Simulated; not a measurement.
# MoF: a trial structure relaxed, part 4 of 4

The task: take a trial cell of MoF to zero force and stress.

DFT PBE, scalar-relativistic, plane waves, PAW.

**5. Variant: xc rpbe, ecutwfc left out**

The input, input.yaml:

```yaml
crystal:
  lattice:
    - [0.0, 2.4063826165, 2.4063826165]
    - [2.4063826165, 0.0, 2.4063826165]
    - [2.4063826165, 2.4063826165, 0.0]
  atoms:
    - { symbol: Mo, position: [0.5, 0.5, 0.5], spin: 1.65 }
    - { symbol: F, position: [0.0, 0.0, 0.0] }
kpoints:
  mp_grid: { grid: [20, 20, 20] }
hamiltonian:
  xc: rpbe
scf:
  occupations: { method: gaussian, width: 0.1 }
output:
  forces: true
  eigenvalues: true
  stress: true
magnetization:
  spin_polarized: true
```

On the command line:

```bash
> dft run input.yaml --threads 1 --pin off --max-ram 2560MiB --backend cpu --events-out ev --progress --plain --runs-dir out
```

The program printed:

```text
Warning: RAYON_NUM_THREADS=1 ignored (pool sized by the plan → 1); use --threads N
Engine: dft, x86_64-unknown-linux-gnu
Pseudopotentials: kind: paw
Pseudopotential: Mo, paw, valence charge 14, recommended cutoff 420 eV (normal), Mo.paw
Pseudopotential: F, paw, valence charge 7, recommended cutoff 420 eV (normal), F.paw
Functional definition: RPBE
  parameter kappa = 0.804
  parameter beta = 0.06672455060314922
  exchange = rpbe_x(kappa = kappa, mu = beta*pi^2/3)
  correlation = pbe_c(beta = beta)
Crystal: 2 atoms, lattice volume = 27.869 Å³
Basis set: ecut = 420 eV, 537 PW (Γ), exchange–correlation on 48×48×48 points (8 copies of the dense FFT grid, shifted against one another)
Bands: 16, of which v1, the nominal top of the filled ones, is band 11 counted from 1 (10 counted from 0)
Symmetry: 48 space group operations
Space group: Fm-3m (ITA 225), of the structure as read, at distance tolerance 3.0e-5 Å
Magnetic group: BNS 225.116 (UNI 1618), of the structure as read, at distance tolerance 3.0e-5 Å
k-points: 256 of 8000
Non-local potential: Mo, projectors of the file, l = 0: 3, l = 1: 2, l = 2: 2, l = 3: 1
Non-local potential: F, projectors of the file, l = 0: 2, l = 1: 2, l = 2: 1
PAW form: soft (Blöchl's): semilocal exchange-correlation on the pseudo side does not see the compensation charge
PAW frozen core: Mo, regenerated for the run's functional, and the local potential with it (the file was generated under x = pbe(κ = 0.804, μ = 0.2195149727645171), c = pbe(β = 0.06672455060314922))
PAW frozen core: F, regenerated for the run's functional, and the local potential with it (the file was generated under x = pbe(κ = 0.804, μ = 0.2195149727645171), c = pbe(β = 0.06672455060314922))
PAW one-centre angular grid: Mo, 590 points (default); XC on 64 Gauss nodes
PAW one-centre angular grid: F, 110 points (default); XC on 64 Gauss nodes
Initial density: superposition of atomic densities (chi_scale 0.1, normalization cell, long waves kept (reshape's long-wave potential 0.00 eV rms))
Starting moments: Σ|m| = 1.65 μB on 1 of 2 sites
Initial wavefunctions: pseudopotential atomic-orbital guess
Functional: x = rpbe, c = pbe(β = 0.06672455060314922)
SCF iter   1: F=—  HF=-5771.595617 eV  |F-HF|=—  |Δ(HF+E_count)|=         —  Δρ=1.22e-1 (↑1.22e-1 ↓1.10e-1)  dr2=1.14e1  dr2_m=5.09e-1  M=2.807 μB ∫|m|=2.807 μB  β_m=0.30  ethr=3.10e-3  ⟨swp⟩=5.5  Hψ=42451  notcnv=0
Mixer restart at iter 1: flushing history
preconditioner: auto → none  [metal: Δε(μ)=0.005 eV  Ē_g=11.331 eV  σ=0.100 eV  W_gap=0.03  n_scr=8 (ndim 8)  ℏωp=25.4 eV  f_vac=0.000  D(μ)=2.64/eV (n_scr^D=26)  sad-step TF]
SCF iter   2: F=—  HF=-5769.638820 eV  |F-HF|=—  |Δ(HF+E_count)|=    1.96e0  Δρ=4.40e-2 (↑4.40e-2 ↓3.15e-2)  dr2=1.06e0  dr2_m=1.55e-1  M=2.686 μB ∫|m|=2.686 μB  β_m=0.36  ethr=3.10e-3  ⟨swp⟩=2.0  Hψ=18024  notcnv=0  defer=423
SCF iter   3: F=—  HF=-5769.436547 eV  |F-HF|=—  |Δ(HF+E_count)|=   2.02e-1  Δρ=1.70e-2 (↑1.70e-2 ↓1.29e-2)  dr2=7.29e-2  dr2_m=2.08e-2  M=2.590 μB ∫|m|=2.590 μB  β_m=0.55  ethr=3.10e-3  ⟨swp⟩=2.1  Hψ=14322  notcnv=0  defer=427
SCF iter   4: F=—  HF=-5769.502427 eV  |F-HF|=—  |Δ(HF+E_count)|=   6.59e-2  Δρ=6.09e-3 (↑6.09e-3 ↓4.98e-3)  dr2=1.93e-2  dr2_m=9.03e-4  M=2.573 μB ∫|m|=2.573 μB  β_m=0.57  ethr=3.47e-4  ⟨swp⟩=2.4  Hψ=15390  notcnv=0  defer=425
SCF iter   5: F=—  HF=-5769.510159 eV  |F-HF|=—  |Δ(HF+E_count)|=   7.73e-3  Δρ=1.28e-3 (↑1.19e-3 ↓1.28e-3)  dr2=1.84e-3  dr2_m=5.46e-5  M=2.567 μB ∫|m|=2.568 μB  β_m=0.79  ethr=9.20e-5  ⟨swp⟩=2.0  Hψ=12797  notcnv=0  defer=425
SCF iter   6: F=—  HF=-5769.511134 eV  |F-HF|=—  |Δ(HF+E_count)|=   9.75e-4  Δρ=1.21e-3 (↑1.21e-3 ↓9.84e-4)  dr2=1.44e-3  dr2_m=4.18e-5  M=2.574 μB ∫|m|=2.574 μB  β_m=0.66  ethr=8.78e-6  ⟨swp⟩=2.0  Hψ=11650  notcnv=0  defer=424
SCF iter   7: F=—  HF=-5769.510906 eV  |F-HF|=—  |Δ(HF+E_count)|=   2.27e-4  Δρ=5.68e-4 (↑5.68e-4 ↓4.93e-4)  dr2=3.27e-4  dr2_m=1.02e-5  M=2.573 μB ∫|m|=2.573 μB  β_m=0.83  ethr=6.84e-6  ⟨swp⟩=1.0  Hψ=10864  notcnv=0  defer=424
SCF iter   8: F=—  HF=-5769.510840 eV  |F-HF|=—  |Δ(HF+E_count)|=   6.63e-5  Δρ=1.33e-4 (↑1.33e-4 ↓1.15e-4)  dr2=1.82e-5  dr2_m=5.55e-7  M=2.572 μB ∫|m|=2.573 μB  β_m=0.80  ethr=1.56e-6  ⟨swp⟩=1.4  Hψ=8939  notcnv=0  defer=424
SCF iter   9: F=—  HF=-5769.510852 eV  |F-HF|=—  |Δ(HF+E_count)|=   1.21e-5  Δρ=1.18e-5 (↑1.18e-5 ↓1.08e-5)  dr2=1.66e-7  dr2_m=3.86e-9  M=2.572 μB ∫|m|=2.572 μB  β_m=0.90  ethr=8.67e-8  ⟨swp⟩=2.2  Hψ=10916  notcnv=0  defer=424
SCF iter  10: F=—  HF=-5769.510852 eV  |F-HF|=—  |Δ(HF+E_count)|=   3.08e-8  Δρ=2.51e-6 (↑2.51e-6 ↓1.68e-6)  dr2=3.74e-9  dr2_m=3.82e-10  M=2.572 μB ∫|m|=2.572 μB  β_m=0.95  ethr=7.93e-10  ⟨swp⟩=2.2  Hψ=11064  notcnv=0  defer=424
SCF iter  11: F=-5769.510852 eV  HF=-5769.510852 eV  |F-HF|=7.81e-10  |Δ(HF+E_count)|=  8.23e-10  Δρ=1.06e-6 (↑1.06e-6 ↓7.15e-7)  dr2=9.14e-10  dr2_m=1.78e-11  M=2.572 μB ∫|m|=2.572 μB  ethr=1.78e-11  ⟨swp⟩=3.9  Hψ=28724  notcnv=0
SCF 1 converged in 11 iterations: F = -5769.510852 eV  dr2 = 9.14e-10
SCF converged after 11 iterations
Magnetization: 2.5718 μB (11.7859 up, 9.2141 down)
Absolute magnetization: 2.5723 μB (∫|ρ↑−ρ↓|, with the PAW one-centre terms)
Spin contamination: 0.0070 ħ² per cell (⟨S²⟩ above its minimum at these occupations)
Per-site moments (μB) at R_I (Å): [(1.7113559123380797, 0.9926328293062502), (0.1165991077756187, 0.9926328293062502)]
Free energy (F): -5769.510852 eV
Harris-Foulkes:  -5769.510852 eV  (|F-HF|=7.81e-10)
Internal energy: -5769.500016 eV  (E = F + TS)
E sigma→0 (E₀):  -5769.505434 eV
Entropy (-TS):   -0.010836 eV (-5.418 meV/atom)
Fermi energy:    14.438356 eV
--- Per-component energies (eV) ---
  E_band       = -137.793577
  E_kinetic    = 647.542753
  E_local      = -1460.327373  (includes V_loc(G=0)·N_el)
  E_nonlocal   = 219.067150
  E_hartree    = 496.846279
  E_xc         = -261.275334
  E_vxc        = -327.760637  (∫ρ·V_xc dr)
  E_paw        = -3411.291490  (= ΣΔE_a)
  E_vpaw       = -210.009896  (= ΣTr[D̂ρ^β])
  E_aug_tail   = 0.002087  (compensation charges beyond the density's cutoff)
  E_ewald      = -1999.950196
  E_core_change = -0.113892  (= ΣΔE_core)
  E_smearing   = -0.010836  (= −TS)
  E_closure    = 0.000000  (closes the sum)
  Σ components = -5769.510852   (vs F -5769.510852, Δ=0.00e0)
--- Forces (eV/Å), atoms counted from 1 ---
  atom   1  Mo     0.00000000    -0.00000000    -0.00000000
  atom   2  F     -0.00000000     0.00000000    -0.00000000
  max |Σ_I F_I| component: 5.85e-29 eV/Å
--- Stress (GPa, compression-positive) ---
        4.926629       0.000000       0.000000
       -0.000000       4.926629       0.000000
       -0.000000      -0.000000       4.926629
  P = ⅓ Tr σ = 4.9266 GPa (49.266 kbar)
--- Band table (eV; the first three rows and the last of 512) ---
  k-point 0 ↑: bands = ["-47.5605", "-21.6364", "-21.6364", "-21.6364", "-11.9637", "7.1006", "7.1006", "7.1006", "11.2572", "12.3711", "12.3711", "12.3711", "13.4746", "13.4746", "24.3641", "32.6097"]
  k-point 1 ↑: bands = ["-47.5600", "-21.6430", "-21.6371", "-21.6371", "-11.9558", "7.0252", "7.0702", "7.0702", "11.3728", "12.3727", "12.4041", "12.4041", "13.5245", "13.5245", "24.4433", "31.9421"]
  k-point 2 ↑: bands = ["-47.5584", "-21.6622", "-21.6390", "-21.6390", "-11.9328", "6.8220", "6.9840", "6.9840", "11.6966", "12.3809", "12.5008", "12.5008", "13.6683", "13.6683", "24.6479", "30.7733"]
  k-point 255 ↓: bands = ["-46.1106", "-20.1941", "-20.1941", "-20.1504", "-11.5984", "6.4016", "6.5535", "6.5535", "14.0940", "14.0940", "15.2848", "16.7083", "16.9682", "21.5880", "22.5247", "22.5247"]
```

Wall time 36 s (1 thread of Intel Xeon at 2.50GHz (Skylake/Cascade Lake), shared host); peak memory 0.48 GiB.

| run | ending | energy change | pressure (GPa) | gap (eV) | abs. moment (μB) | force (eV/Å) | cycles | time |
| --- | --- | --- | --- | --- | --- | --- | --- | --- |
| step 4 | converged | - | 0.0 | 0.00 | 2.42 | 0.00 | - | 2.6 min |
| variant | converged | not comparable | 4.9 | 0.00 | 2.57 | 0.00 | 11 | 36 s |

After a change of functional the difference of the totals has no physical meaning; the pressure goes from 0.0 to 4.9 GPa and the absolute moment goes from 2.42 to 2.57 μB. At this fixed cell a higher pressure means that this functional prefers a larger volume than the reference.

**6. Results**

What follows sums up all 4 parts. Changes of volume or cell count from the first structure of part 1.

| quantity | value |
| --- | --- |
| symmetry at the end (tolerance 0.05 Å) | space group Fm-3m (No. 225) |
| conventional cell | a = 4.813 Å, b = 4.813 Å, c = 4.813 Å, α = 90.00°, β = 90.00°, γ = 90.00° |
| volume | 13.93 Å³/atom |
| energy over the elements (uncorrected; H, N, O, F and Cl as molecules) | +0.58 eV/atom |
| gap on the mesh | none (metal) |
| total moment | 2.42 μB/cell |

In words: The space group Fm-3m (No. 225) is kept, and the volume per atom grows by 9.0 % from the first guess. The formation energy is positive, so the separate elements lie lower. No finished test with a distortion of lower symmetry is shown, so the end may be a saddle point. Other magnetic orders were not searched.
